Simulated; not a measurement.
This script for an atomisation energy of C₂HClF, SMILES [CH]=C(F)Cl with the program's Python interface holds a mistake.

The script, `run_tae.py`:
```python
"""Atomisation energy of C2HClF at the given geometry."""

from collections import Counter
from dataclasses import dataclass

import dft as az


@dataclass(frozen=True)
class Settings:
    cutoff_ev: str = "def2-SVPD"
    functional: str = "r2scan0"


cfg = Settings()


def energy(molecule, charge=0, unpaired=0):
    calc = (
        molecule.calculation()
        .basis(cfg.cutoff_ev)
        .functional(cfg.functional)
    )
    if charge:
        calc = calc.charge(charge)
    if unpaired:
        calc = calc.spin("collinear", total=unpaired)
    report = calc.run(threads=1, pin="off").report
    if report["published_state_doubts"]:
        print("  doubts:", report["published_state_doubts"])
    return report["free_energy_ev"]


def main() -> None:
    geometry_ang = [
        ("C", (0.8819, -0.5347, 0.0078)),
        ("C", (-0.3904, -0.1444, 0.0138)),
        ("F", (-1.3794, -1.0721, 0.0742)),
        ("Cl", (-0.801, 1.5616, -0.0557)),
        ("H", (1.6889, 0.1895, -0.0401)),
    ]
    system = az.Crystal.molecule()
    for symbol, xyz in geometry_ang:
        system = system.atom(symbol, xyz)

    # Hund ground states
    unpaired = {"C": 2, "F": 1, "Cl": 1, "H": 1}
    counts = Counter(site.symbol for site in system.cartesian_sites)
    atom_energy = {s: energy(az.Crystal.molecule().atom(s, (0, 0, 0)), 0, unpaired[s]) for s in counts}
    whole = energy(system, 0, 1)
    for s, e in atom_energy.items():
        print(f"{s:2s} x{counts[s]}  {e:14.5f} eV")
    print(f"C2HClF: {whole:.5f} eV")
    split = sum(counts[s] * e for s, e in atom_energy.items()) - whole
    print(f"atomisation energy (no zero-point term): {96.485332 * split:.1f} kJ/mol, {split / sum(counts.values()):.3f} eV an atom")


if __name__ == "__main__":
    main()
```

Running `python run_tae.py` prints:
```text
Traceback (most recent call last):
  File "run_tae.py", line 59, in <module>
    main()
    ~~~~^^
  File "run_tae.py", line 49, in main
    atom_energy = {s: energy(az.Crystal.molecule().atom(s, (0, 0, 0)), 0, unpaired[s]) for s in counts}
                      ~~~~~~^^^^^^^^^^^^^^^^^^^^^^^^^^^^^^^^^^^^^^^^^^^^^^^^^^^^^^^^^^
  File "run_tae.py", line 21, in energy
    .basis(cfg.cutoff_ev)
     ~~~~~^^^^^^^^^^^^^^^
  ...
dft.errors.InputError: .basis: cutoff (an energy: a number in eV, or e.g. 30 * az.Ry) is a number, got 'def2-SVPD'
```
(Library frames cut from the traceback.)

Find the fault and give the corrected script.

The fault: the basis name must go under gaussian=. Mended:

```diff
--- before
+++ after
@@ -10,3 +10,3 @@
 class Settings:
-    cutoff_ev: str = "def2-SVPD"
+    basis: str = "def2-SVPD"
     functional: str = "r2scan0"
@@ -20,3 +20,3 @@
         molecule.calculation()
-        .basis(cfg.cutoff_ev)
+        .basis(gaussian=cfg.basis)
         .functional(cfg.functional)
```

With that change:

```console
$ python run_tae.py
C  x2     -1028.29590 eV
F  x1     -2710.29840 eV
Cl x1    -12516.33324 eV
H  x1       -13.58464 eV
C2HClF: -17315.11689 eV
atomisation energy (no zero-point term): 1766.5 kJ/mol, 3.662 eV an atom
```

Total energies depend on the basis set; only differences at equal settings carry meaning. The geometry is a force-field or estimated start, not a minimum of this method, and the basis set is short of its limit. All parts are taken at fixed geometry, without zero-point energy. The species is open-shell (spin multiplicity 2). It ran for 3.6 s on 1 thread of AMD EPYC 9R45 96-Core Processor (Zen 5), on a shared host, peak memory 0.32 GiB.

(Lines on the test bed's own set-up are left out of the output.)
